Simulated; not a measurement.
# Fe: a trial structure relaxed, part 2 of 4

Where does Fe go from the start given, black phosphorus type (Cmce, No. 64)?

DFT PBEsol, scalar-relativistic, plane waves, PAW. Earlier steps stand in the parts before.

### 3 A loose first relaxation

Input file input.yaml:

```yaml
crystal:
  lattice:
    - [1.4298565309, -4.5357986631, 0.0]
    - [1.4298565309, 4.5357986631, 0.0]
    - [0.0, 0.0, 3.7841520275]
  atoms:
    - { symbol: Fe, position: [0.098, 0.902, 0.91] }
    - { symbol: Fe, position: [0.598, 0.402, 0.59] }
    - { symbol: Fe, position: [0.902, 0.098, 0.09] }
    - { symbol: Fe, position: [0.402, 0.598, 0.41] }
basis:
  ecutwfc: 420
kpoints:
  mp_grid: { grid: [6, 6, 4] }
hamiltonian:
  xc: pbesol
scf:
  occupations: { method: gaussian, width: 0.1 }
  lower_state_search: "off"
output:
  forces: true
  stress: true
  eigenvalues: true
relax:
  adjacent_minimum: "off"
  f_tol: 0.04
  max_steps: 70
  cell: { stress_tol: 0.4 }
```

Output:

```text
Warning: RAYON_NUM_THREADS=1 ignored (pool sized by the plan → 1); use --threads N
Engine: dft, x86_64-unknown-linux-gnu
Pseudopotentials: kind: paw
Pseudopotential: Fe, paw, valence charge 16, recommended cutoff 420 eV (normal), Fe.paw
Functional definition: PBEsol
  exchange = pbesol_x
  correlation = pbesol_c
Crystal: 4 atoms, lattice volume = 49.085 Å³
Basis set: ecut = 420 eV, 943 PW (Γ), exchange–correlation on 64×64×54 points (8 copies of the dense FFT grid, shifted against one another)
Bands: 39, of which v1, the nominal top of the filled ones, is band 32 counted from 1 (31 counted from 0)
Symmetry: 8 space group operations
Space group: Cmce (ITA 64), of the structure as read, at distance tolerance 3.7e-5 Å
k-points: 39 of 144
Non-local potential: Fe, projectors of the file, l = 0: 3, l = 1: 2, l = 2: 3, l = 3: 1
PAW form: soft (Blöchl's): semilocal exchange-correlation on the pseudo side does not see the compensation charge
PAW frozen core: Fe, regenerated for the run's functional, and the local potential with it (the file was generated under x = pbe(κ = 0.804, μ = 0.2195149727645171), c = pbe(β = 0.06672455060314922))
PAW one-centre angular grid: Fe, 590 points (default); XC on 64 Gauss nodes
Initial density: superposition of atomic densities (neutral atoms: chi_scale 0, normalization atom), corrected by the library's trained network
Initial wavefunctions: pseudopotential atomic-orbital guess
Functional: x = pbesol(κ = 0.804, μ = 0.12345679012345678), c = pbesol(β = 0.046)
SCF iter   1: F=—  HF=-17788.275612 eV  |F-HF|=—  |Δ(HF+E_count)|=         —  Δρ=3.17e-2  dr2=2.95e-1  ethr=1.77e-3  ⟨swp⟩=5.4  Hψ=5218  notcnv=0
preconditioner: auto → Kerker (q_TF=auto, 2.852 Å⁻¹)  [metal: Δε(μ)=0.007 eV  Ē_g=4.517 eV  σ=0.100 eV  W_gap=0.04  n_scr=22 (ndim 8)  ℏωp=30.0 eV  f_vac=0.000  D(μ)=3.69/eV (n_scr^D=44)]
SCF iter   2: F=—  HF=-17788.224436 eV  |F-HF|=—  |Δ(HF+E_count)|=   5.12e-2  Δρ=9.88e-3  dr2=4.07e-2  ethr=4.60e-4  ⟨swp⟩=2.5  Hψ=2597  notcnv=0  defer=42
SCF iter   3: F=—  HF=-17788.217319 eV  |F-HF|=—  |Δ(HF+E_count)|=   7.12e-3  Δρ=3.71e-3  dr2=1.13e-2  ethr=6.36e-5  ⟨swp⟩=1.2  Hψ=1509  notcnv=0  defer=42
SCF iter   4: F=—  HF=-17788.214632 eV  |F-HF|=—  |Δ(HF+E_count)|=   2.69e-3  Δρ=9.40e-4  dr2=9.30e-4  ethr=1.76e-5  ⟨swp⟩=2.0  Hψ=2049  notcnv=0  defer=42
SCF iter   5: F=—  HF=-17788.214472 eV  |F-HF|=—  |Δ(HF+E_count)|=   1.60e-4  Δρ=2.85e-4  dr2=6.89e-5  ethr=1.45e-6  ⟨swp⟩=2.0  Hψ=2093  notcnv=0  defer=42
SCF iter   6: F=—  HF=-17788.214422 eV  |F-HF|=—  |Δ(HF+E_count)|=   5.04e-5  Δρ=1.14e-4  dr2=3.66e-6  ethr=1.08e-7  ⟨swp⟩=2.0  Hψ=2086  notcnv=0  defer=42
SCF iter   7: F=—  HF=-17788.214423 eV  |F-HF|=—  |Δ(HF+E_count)|=   6.82e-7  Δρ=4.20e-5  dr2=6.65e-7  ethr=5.71e-9  ⟨swp⟩=2.1  Hψ=2183  notcnv=0  defer=42
SCF iter   8: F=-17788.214422 eV  HF=-17788.214422 eV  |F-HF|=4.48e-9  |Δ(HF+E_count)|=   1.20e-7  Δρ=1.05e-5  dr2=2.97e-8  ethr=1.56e-10  ⟨swp⟩=8.1  Hψ=6584  notcnv=0
SCF 1 converged in 8 iterations: F = -17788.214422 eV  dr2 = 2.97e-8
relax step   1: F+E_penalty+E_count = -17788.21442248 eV  Δ(F+E_penalty+E_count) = +0.000e0 eV  max|allowed force component| = 5.183e0 eV/Å  Δτ_max = 0.0000 Å  P = +41.149 GPa  Ω = 49.085 Å³  (8 SCF iters, dr2 threshold 1.00e-7 eV, accepted)
Crystal: 4 atoms, lattice volume = 46.981 Å³
Basis set: ecut = 420 eV, 915 PW (Γ), exchange–correlation on 64×64×54 points (8 copies of the dense FFT grid, shifted against one another)
Initial density: handed on by an earlier stage of this run
Initial wavefunctions: those handed on with the density
iter 1 solved again at ethr=1.80e-3 eV; its pass at ethr=3.10e-3 eV (dr2=1.15e0 eV) is discarded
SCF iter   1: F=—  HF=-17791.331272 eV  |F-HF|=—  |Δ(HF+E_count)|=         —  Δρ=5.23e-2  dr2=1.16e0  ethr=1.80e-3  ⟨swp⟩=1.0  Hψ=7768  notcnv=0
preconditioner: auto → Kerker (q_TF=auto, 2.873 Å⁻¹)  [metal: Δε(μ)=0.011 eV  Ē_g=4.034 eV  σ=0.100 eV  W_gap=0.06  n_scr=20 (ndim 8)  ℏωp=30.6 eV  f_vac=0.000  D(μ)=5.68/eV (n_scr^D=88)]
SCF iter   2: F=—  HF=-17791.154176 eV  |F-HF|=—  |Δ(HF+E_count)|=   1.77e-1  Δρ=2.09e-2  dr2=3.67e-1  ethr=1.80e-3  ⟨swp⟩=3.0  Hψ=2333  notcnv=0
SCF iter   3: F=—  HF=-17791.073643 eV  |F-HF|=—  |Δ(HF+E_count)|=   8.05e-2  Δρ=7.85e-3  dr2=7.57e-2  ethr=5.73e-4  ⟨swp⟩=2.0  Hψ=2128  notcnv=0  defer=24
SCF iter   4: F=—  HF=-17791.053683 eV  |F-HF|=—  |Δ(HF+E_count)|=   2.00e-2  Δρ=3.02e-3  dr2=3.39e-3  ethr=1.18e-4  ⟨swp⟩=2.0  Hψ=2443  notcnv=0  defer=31
SCF iter   5: F=—  HF=-17791.053281 eV  |F-HF|=—  |Δ(HF+E_count)|=   4.02e-4  Δρ=6.87e-4  dr2=2.16e-4  ethr=5.29e-6  ⟨swp⟩=2.0  Hψ=2635  notcnv=0  defer=31
SCF iter   6: F=—  HF=-17791.053211 eV  |F-HF|=—  |Δ(HF+E_count)|=   6.96e-5  Δρ=3.10e-4  dr2=2.86e-5  ethr=3.38e-7  ⟨swp⟩=2.0  Hψ=2157  notcnv=0  defer=31
SCF iter   7: F=—  HF=-17791.053206 eV  |F-HF|=—  |Δ(HF+E_count)|=   5.26e-6  Δρ=1.37e-4  dr2=3.22e-6  ethr=4.46e-8  ⟨swp⟩=2.7  Hψ=2686  notcnv=0  defer=31
SCF iter   8: F=-17791.053205 eV  HF=-17791.053205 eV  |F-HF|=1.48e-9  |Δ(HF+E_count)|=   1.06e-6  Δρ=2.55e-5  dr2=1.35e-7  ethr=6.25e-10  ⟨swp⟩=9.7  Hψ=7916  notcnv=0
SCF 2 converged in 8 iterations: F = -17791.053205 eV  dr2 = 1.35e-7
relax step   2: F+E_penalty+E_count = -17791.05320497 eV  Δ(F+E_penalty+E_count) = -2.839e0 eV  max|allowed force component| = 2.338e0 eV/Å  Δτ_max = 0.1602 Å  P = +9.905 GPa  Ω = 46.981 Å³  energy of the carried Pulay correction = +4.840e-3 eV  (8 SCF iters, dr2 threshold 4.00e-7 eV, accepted)
Crystal: 4 atoms, lattice volume = 43.730 Å³
Basis set: ecut = 420 eV, 853 PW (Γ), exchange–correlation on 64×64×54 points (8 copies of the dense FFT grid, shifted against one another)
iter 1 solved again at ethr=1.13e-3 eV; its pass at ethr=3.10e-3 eV (dr2=7.23e-1 eV) is discarded
SCF iter   1: F=—  HF=-17792.312764 eV  |F-HF|=—  |Δ(HF+E_count)|=         —  Δρ=4.35e-2  dr2=7.27e-1  ethr=1.13e-3  ⟨swp⟩=1.5  Hψ=8486  notcnv=0
preconditioner: auto → Kerker (q_TF=auto, 2.907 Å⁻¹)  [metal: Δε(μ)=0.008 eV  Ē_g=3.994 eV  σ=0.100 eV  W_gap=0.05  n_scr=20 (ndim 8)  ℏωp=31.8 eV  f_vac=0.000  D(μ)=9.24/eV (n_scr^D=176)]
SCF iter   2: F=—  HF=-17792.178912 eV  |F-HF|=—  |Δ(HF+E_count)|=   1.34e-1  Δρ=1.85e-2  dr2=2.44e-1  ethr=1.13e-3  ⟨swp⟩=3.6  Hψ=2506  notcnv=0
SCF iter   3: F=—  HF=-17792.116996 eV  |F-HF|=—  |Δ(HF+E_count)|=   6.19e-2  Δρ=5.80e-3  dr2=4.05e-2  ethr=3.81e-4  ⟨swp⟩=2.2  Hψ=2230  notcnv=0  defer=16
SCF iter   4: F=—  HF=-17792.104918 eV  |F-HF|=—  |Δ(HF+E_count)|=   1.21e-2  Δρ=2.65e-3  dr2=2.25e-3  ethr=6.33e-5  ⟨swp⟩=2.0  Hψ=2733  notcnv=0  defer=19
SCF iter   5: F=—  HF=-17792.104537 eV  |F-HF|=—  |Δ(HF+E_count)|=   3.81e-4  Δρ=6.51e-4  dr2=1.19e-4  ethr=3.51e-6  ⟨swp⟩=2.0  Hψ=2707  notcnv=0  defer=19
SCF iter   6: F=—  HF=-17792.104525 eV  |F-HF|=—  |Δ(HF+E_count)|=   1.27e-5  Δρ=3.08e-4  dr2=1.53e-5  ethr=1.86e-7  ⟨swp⟩=2.3  Hψ=2450  notcnv=0  defer=19
SCF iter   7: F=—  HF=-17792.104519 eV  |F-HF|=—  |Δ(HF+E_count)|=   5.67e-6  Δρ=1.03e-4  dr2=1.89e-6  ethr=2.40e-8  ⟨swp⟩=2.3  Hψ=2689  notcnv=0  defer=19
SCF iter   8: F=-17792.104518 eV  HF=-17792.104518 eV  |F-HF|=2.83e-8  |Δ(HF+E_count)|=   4.28e-7  Δρ=2.15e-5  dr2=1.22e-7  ethr=6.25e-10  ⟨swp⟩=9.4  Hψ=7965  notcnv=0
SCF 3 converged in 8 iterations: F = -17792.104518 eV  dr2 = 1.22e-7
relax step   3: F+E_penalty+E_count = -17792.10451846 eV  Δ(F+E_penalty+E_count) = -1.051e0 eV  max|allowed force component| = 1.572e0 eV/Å  Δτ_max = 0.1230 Å  P = +7.654 GPa  Ω = 43.730 Å³  energy of the carried Pulay correction = +1.275e-2 eV  (8 SCF iters, dr2 threshold 4.00e-7 eV, accepted)
[... from here on, the SCF cycles and remarks between the steps are left out ...]
relax step   4: F+E_penalty+E_count = -17792.76085170 eV  Δ(F+E_penalty+E_count) = -6.563e-1 eV  max|allowed force component| = 1.436e0 eV/Å  Δτ_max = 0.1220 Å  P = +12.100 GPa  Ω = 41.416 Å³  energy of the carried Pulay correction = +1.874e-2 eV  (8 SCF iters, dr2 threshold 4.00e-7 eV, accepted)
relax step   5: F+E_penalty+E_count = -17792.95859845 eV  Δ(F+E_penalty+E_count) = -1.977e-1 eV  max|allowed force component| = 7.138e-1 eV/Å  Δτ_max = 0.1714 Å  P = +5.514 GPa  Ω = 42.668 Å³  energy of the carried Pulay correction = +1.546e-2 eV  (9 SCF iters, dr2 threshold 4.00e-7 eV, accepted)
relax step   6: F+E_penalty+E_count = -17793.08366250 eV  Δ(F+E_penalty+E_count) = -1.251e-1 eV  max|allowed force component| = 6.283e-1 eV/Å  Δτ_max = 0.0604 Å  P = -12.955 GPa  Ω = 45.201 Å³  energy of the carried Pulay correction = +9.105e-3 eV  (8 SCF iters, dr2 threshold 4.00e-7 eV, accepted)
relax step   7: F+E_penalty+E_count = -17793.39871218 eV  Δ(F+E_penalty+E_count) = -3.150e-1 eV  max|allowed force component| = 7.608e-1 eV/Å  Δτ_max = 0.0352 Å  P = -8.143 GPa  Ω = 44.309 Å³  energy of the carried Pulay correction = +1.131e-2 eV  (7 SCF iters, dr2 threshold 4.00e-7 eV, accepted)
relax step   8: F+E_penalty+E_count = -17793.60054719 eV  Δ(F+E_penalty+E_count) = -2.018e-1 eV  max|allowed force component| = 2.256e-1 eV/Å  Δτ_max = 0.0606 Å  P = +2.410 GPa  Ω = 42.803 Å³  energy of the carried Pulay correction = +1.511e-2 eV  (8 SCF iters, dr2 threshold 4.00e-7 eV, accepted)
relax step   9: F+E_penalty+E_count = -17793.60192553 eV  Δ(F+E_penalty+E_count) = -1.378e-3 eV  max|allowed force component| = 1.751e-1 eV/Å  Δτ_max = 0.0241 Å  P = +1.974 GPa  Ω = 42.830 Å³  energy of the carried Pulay correction = +1.504e-2 eV  (6 SCF iters, dr2 threshold 4.00e-7 eV, accepted)
relax step  10: F+E_penalty+E_count = -17793.61291253 eV  Δ(F+E_penalty+E_count) = -1.099e-2 eV  max|allowed force component| = 4.523e-3 eV/Å  Δτ_max = 0.0111 Å  P = -0.338 GPa  Ω = 43.093 Å³  energy of the carried Pulay correction = +1.437e-2 eV  (6 SCF iters, dr2 threshold 4.00e-7 eV, accepted)
relax step  11: F+E_penalty+E_count = -17793.61331268 eV  Δ(F+E_penalty+E_count) = -4.002e-4 eV  max|allowed force component| = 4.718e-3 eV/Å  Δτ_max = 0.0003 Å  P = -0.101 GPa  Ω = 43.049 Å³  energy of the carried Pulay correction = +1.448e-2 eV  (6 SCF iters, dr2 threshold 4.00e-7 eV, accepted)
relax step  12: F+E_penalty+E_count = -17793.68746500 eV  Δ(F+E_penalty+E_count) = -7.415e-2 eV  max|allowed force component| = 8.948e-3 eV/Å  Δτ_max = 0.0000 Å  P = +2.296 GPa  Ω = 43.049 Å³  stress off target by 7.36e0 GPa  SCF on the basis re-selected at this cell (its energy is not comparable with the rows above)  (7 SCF iters)
relax step  13: F+E_penalty+E_count = -17793.71778734 eV  Δ(F+E_penalty+E_count) = -3.032e-2 eV  max|allowed force component| = 5.883e-2 eV/Å  Δτ_max = 0.0046 Å  P = +0.290 GPa  Ω = 43.439 Å³  energy of the carried Pulay correction = -3.229e-4 eV  (6 SCF iters, dr2 threshold 4.00e-7 eV, accepted)
relax step  14: F+E_penalty+E_count = -17793.72075603 eV  Δ(F+E_penalty+E_count) = -2.969e-3 eV  max|allowed force component| = 3.831e-2 eV/Å  Δτ_max = 0.0063 Å  P = -0.572 GPa  Ω = 43.645 Å³  energy of the carried Pulay correction = -5.025e-4 eV  (6 SCF iters, dr2 threshold 4.00e-7 eV, accepted)
relax step  15: F+E_penalty+E_count = -17793.72134442 eV  Δ(F+E_penalty+E_count) = -5.884e-4 eV  max|allowed force component| = 8.074e-3 eV/Å  Δτ_max = 0.0023 Å  P = -0.056 GPa  Ω = 43.544 Å³  energy of the carried Pulay correction = -4.162e-4 eV  (6 SCF iters, dr2 threshold 4.00e-7 eV, accepted)
iter 1 solved again at ethr=4.12e-8 eV; its pass at ethr=3.10e-3 eV (dr2=2.64e-5 eV) is discarded
SCF iter   1: F=—  HF=-17793.722244 eV  |F-HF|=—  |Δ(HF+E_count)|=         —  Δρ=1.07e-3  dr2=1.23e-5  ethr=4.12e-8  ⟨swp⟩=3.8  Hψ=9520  notcnv=0
preconditioner: auto → Kerker (q_TF=auto, 2.909 Å⁻¹)  [metal: Δε(μ)=0.012 eV  Ē_g=4.000 eV  σ=0.100 eV  W_gap=0.07  n_scr=20 (ndim 8)  ℏωp=31.8 eV  f_vac=0.000  D(μ)=4.65/eV (n_scr^D=62)]
SCF iter   2: F=—  HF=-17793.722437 eV  |F-HF|=—  |Δ(HF+E_count)|=   1.93e-4  Δρ=5.50e-4  dr2=4.69e-6  ethr=1.92e-8  ⟨swp⟩=1.0  Hψ=1521  notcnv=0
SCF iter   3: F=—  HF=-17793.722488 eV  |F-HF|=—  |Δ(HF+E_count)|=   5.15e-5  Δρ=4.09e-5  dr2=3.03e-7  ethr=7.32e-9  ⟨swp⟩=2.0  Hψ=2020  notcnv=0
SCF iter   4: F=—  HF=-17793.722488 eV  |F-HF|=—  |Δ(HF+E_count)|=   8.49e-8  Δρ=5.69e-6  dr2=3.28e-9  ethr=4.74e-10  ⟨swp⟩=2.0  Hψ=2566  notcnv=0
iter 5 did not close the SCF: its close was put off for the readings that it lacked (scf_convergence_deferred on its scf_iter line)
SCF iter   5: F=-17793.722488 eV  HF=-17793.722488 eV  |F-HF|=1.16e-9  |Δ(HF+E_count)|=   1.66e-8  Δρ=3.83e-6  dr2=1.51e-9  ethr=5.12e-12  ⟨swp⟩=2.0  Hψ=2786  notcnv=0
SCF iter   6: F=-17793.722488 eV  HF=-17793.722488 eV  |F-HF|=4.37e-11  |Δ(HF+E_count)|=   1.61e-9  Δρ=5.47e-7  dr2=5.38e-11  ethr=2.36e-12  ⟨swp⟩=3.1  Hψ=5656  notcnv=0
SCF 16 converged in 6 iterations: F = -17793.722488 eV  dr2 = 5.38e-11
relax step  16: F+E_penalty+E_count = -17793.72248833 eV  Δ(F+E_penalty+E_count) = -1.144e-3 eV  max|allowed force component| = 8.711e-3 eV/Å  Δτ_max = 0.0000 Å  P = +0.016 GPa  Ω = 43.544 Å³  stress off target by 1.22e-1 GPa  SCF on the basis re-selected at this cell (its energy is not comparable with the rows above)  (6 SCF iters)
basis re-selected at this cell: Δ(F+E_penalty+E_count) = -1.144e-3 eV, ΔP = +0.072 GPa vs the last step (what re-selecting the basis moved, of the pressure what is left beyond the Pulay correction that the steps carried, after the strain that the cell walked since its last selection, with what the two solves' SCF thresholds leave and, on support functions, any second-order correction that the steps lacked; it is no measure of the basis error at this ecutwfc). This SCF's stress stands 1.22e-1 GPa from its target on what of the cell is left free (relax.cell.stress_tol is 4.00e-1 GPa) and its largest allowed force component is 8.71e-3 eV/Å (relax.f_tol is 4.00e-2 eV/Å): within both
SCF converged after 6 iterations
Free energy (F): -17793.722488 eV
Harris-Foulkes:  -17793.722488 eV  (|F-HF|=4.37e-11)
Internal energy: -17793.699257 eV  (E = F + TS)
E sigma→0 (E₀):  -17793.710873 eV
Entropy (-TS):   -0.023232 eV (-5.808 meV/atom)
Fermi energy:    19.276415 eV
--- Per-component energies (eV) ---
  E_band       = -811.952029
  E_kinetic    = 1428.576180
  E_local      = -8558.637766  (includes V_loc(G=0)·N_el)
  E_nonlocal   = 862.163991
  E_hartree    = 3626.130234
  E_xc         = -474.840649
  E_vxc        = -614.257738  (∫ρ·V_xc dr)
  E_paw        = -5333.149164  (= ΣΔE_a)
  E_vpaw       = -1182.059841  (= ΣTr[D̂ρ^β])
  E_aug_tail   = 0.003067  (compensation charges beyond the density's cutoff)
  E_ewald      = -9344.661956
  E_core_change = 0.716807  (= ΣΔE_core)
  E_smearing   = -0.023232  (= −TS)
  E_closure    = 0.000000  (closes the sum)
  Σ components = -17793.722488   (vs F -17793.722488, Δ=0.00e0)
--- Forces (eV/Å), atoms counted from 1 ---
  atom   1  Fe     0.00000000    -0.00871101    -0.00069422
  atom   2  Fe     0.00000000    -0.00871101     0.00069422
  atom   3  Fe    -0.00000000     0.00871101     0.00069422
  atom   4  Fe    -0.00000000     0.00871101    -0.00069422
  max |Σ_I F_I| component: 2.78e-17 eV/Å
--- Stress (GPa, compression-positive) ---
        0.121537      -0.000000      -0.000000
       -0.000000      -0.087898       0.000000
       -0.000000       0.000000       0.013973
  P = ⅓ Tr σ = 0.0159 GPa (0.159 kbar)
--- Band table (eV; the first three rows and the last of 39) ---
  k-point 0: bands = ["-67.6361", "-67.4705", "-67.3930", "-67.3766", "-34.3118", "-34.0219", "-33.9939", "-33.9290", "-33.5986", "-33.5961", "-33.5886", "-33.5406", "-33.5342", "-33.3865", "-33.3859", "-33.3698", "10.7577", "14.5163", "15.0227", "15.1570", "15.4339", "15.5998", "16.0983", "17.2143", "17.3255", "17.3779", "18.1346", "18.3904", "18.4202", "19.1091", "19.1913", "19.2032", "20.2751", "20.3993", "20.5417", "20.6501", "20.7429", "22.5450", "22.7875"]
  k-point 1: bands = ["-67.6117", "-67.4946", "-67.3905", "-67.3788", "-34.2864", "-34.1277", "-33.8796", "-33.8457", "-33.6476", "-33.6439", "-33.6389", "-33.5675", "-33.4626", "-33.4172", "-33.4132", "-33.3400", "11.6175", "14.6019", "15.3053", "15.6864", "15.7528", "16.0407", "16.1701", "17.1786", "17.2685", "17.3897", "17.9147", "18.1134", "18.3049", "18.3610", "19.0753", "19.2835", "19.6513", "19.7248", "20.1972", "20.2175", "20.2597", "20.5005", "24.4232"]
  k-point 2: bands = ["-67.5530", "-67.5530", "-67.3845", "-67.3845", "-34.2198", "-34.2198", "-33.7597", "-33.7597", "-33.6867", "-33.6867", "-33.6456", "-33.6456", "-33.4925", "-33.4925", "-33.3377", "-33.3377", "13.7004", "13.7004", "15.9712", "15.9712", "16.1272", "16.1272", "16.6757", "16.6757", "17.3644", "17.3644", "17.8433", "17.8433", "18.3447", "18.3447", "18.5879", "18.5879", "18.6118", "18.6118", "19.6196", "19.6196", "20.1981", "20.1981", "27.7591"]
  k-point 38: bands = ["-67.4717", "-67.4717", "-67.4659", "-67.4659", "-34.0270", "-34.0270", "-33.8364", "-33.8364", "-33.8163", "-33.8163", "-33.5547", "-33.5547", "-33.4777", "-33.4777", "-33.4343", "-33.4343", "15.2474", "15.2474", "15.3351", "15.3351", "15.7713", "15.7713", "15.8537", "15.8537", "17.0913", "17.0913", "17.5028", "17.5028", "18.1129", "18.1129", "18.7737", "18.7737", "19.8395", "19.8395", "20.6548", "20.6548", "21.3129", "21.3129", "21.8032"]
--- Relaxed structure (14 steps of the walk, 14 accepted, 2 SCFs on fresh bases) ---
  F+E_penalty+E_count = -17793.72248833 eV   max|allowed force component| = 8.711e-3 eV/Å   (the final SCF, on the basis selected at the relaxed cell)
  cell:  # Å, volume = 43.5438 Å³
    - [1.7357650342755981, -3.6276107171539613, 0.0]
    - [1.7357650342755981, 3.6276107171539613, 0.0]
    - [0.0, 0.0, 3.4576805007983653]
  atoms:
    - { symbol: Fe, position: [0.14819485033968643, 0.8518051496603136, 1.000013445781114] }
    - { symbol: Fe, position: [0.6481948503396864, 0.3518051496603136, 0.4999865542188857] }
    - { symbol: Fe, position: [0.8518051496603136, 0.14819485033968643, -1.3445781114240032e-5] }
    - { symbol: Fe, position: [0.3518051496603135, 0.6481948503396865, 0.5000134457811143] }
```

It took 47 s on 1 thread of an x86-64 CPU, shared host; peak memory 0.5 GiB.

The steps of the relaxation:

```
step  energy from step 1 (eV/cell)  largest force component (eV/Å)  pressure (GPa)  volume (Å³)
   1                        0.0000                          5.1829           41.15        49.08
   2                       -2.8388                          2.3380            9.90        46.98
   3                       -3.8901                          1.5719            7.65        43.73
   4                       -4.5464                          1.4356           12.10        41.42
   5                       -4.7442                          0.7138            5.51        42.67
   6                       -4.8692                          0.6283          -12.95        45.20
   7                       -5.1843                          0.7608           -8.14        44.31
   8                       -5.3861                          0.2256            2.41        42.80
   9                       -5.3875                          0.1751            1.97        42.83
  10                       -5.3985                          0.0045           -0.34        43.09
  11                       -5.3989                          0.0047           -0.10        43.05
  12                       -5.4730                          0.0089            2.30        43.05
  13                       -5.5034                          0.0588            0.29        43.44
  14                       -5.5063                          0.0383           -0.57        43.65
  15                       -5.5069                          0.0081           -0.06        43.54
  16                       -5.5081                          0.0087            0.02        43.54
```

Step 1 is the start. Steps 12, 16 each repeat the geometry before them on a plane-wave basis chosen anew, so the energy can jump there without any move.

Lengths and angles in the start's conventional setting:

|  | before | after | change |
| --- | --- | --- | --- |
| a (Å) | 2.860 | 3.472 | +21.4 % |
| b (Å) | 9.072 | 7.255 | -20.0 % |
| c (Å) | 3.784 | 3.458 | -8.6 % |
| volume (Å³/atom) | 12.27 | 10.89 | -11.3 % |
| shortest distance (Å) | 1.874 | 2.150 | +14.8 % |
| space group (0.01 Å) | Cmce | Fmmm | changed |

(Part 2 of 4 ends here.)
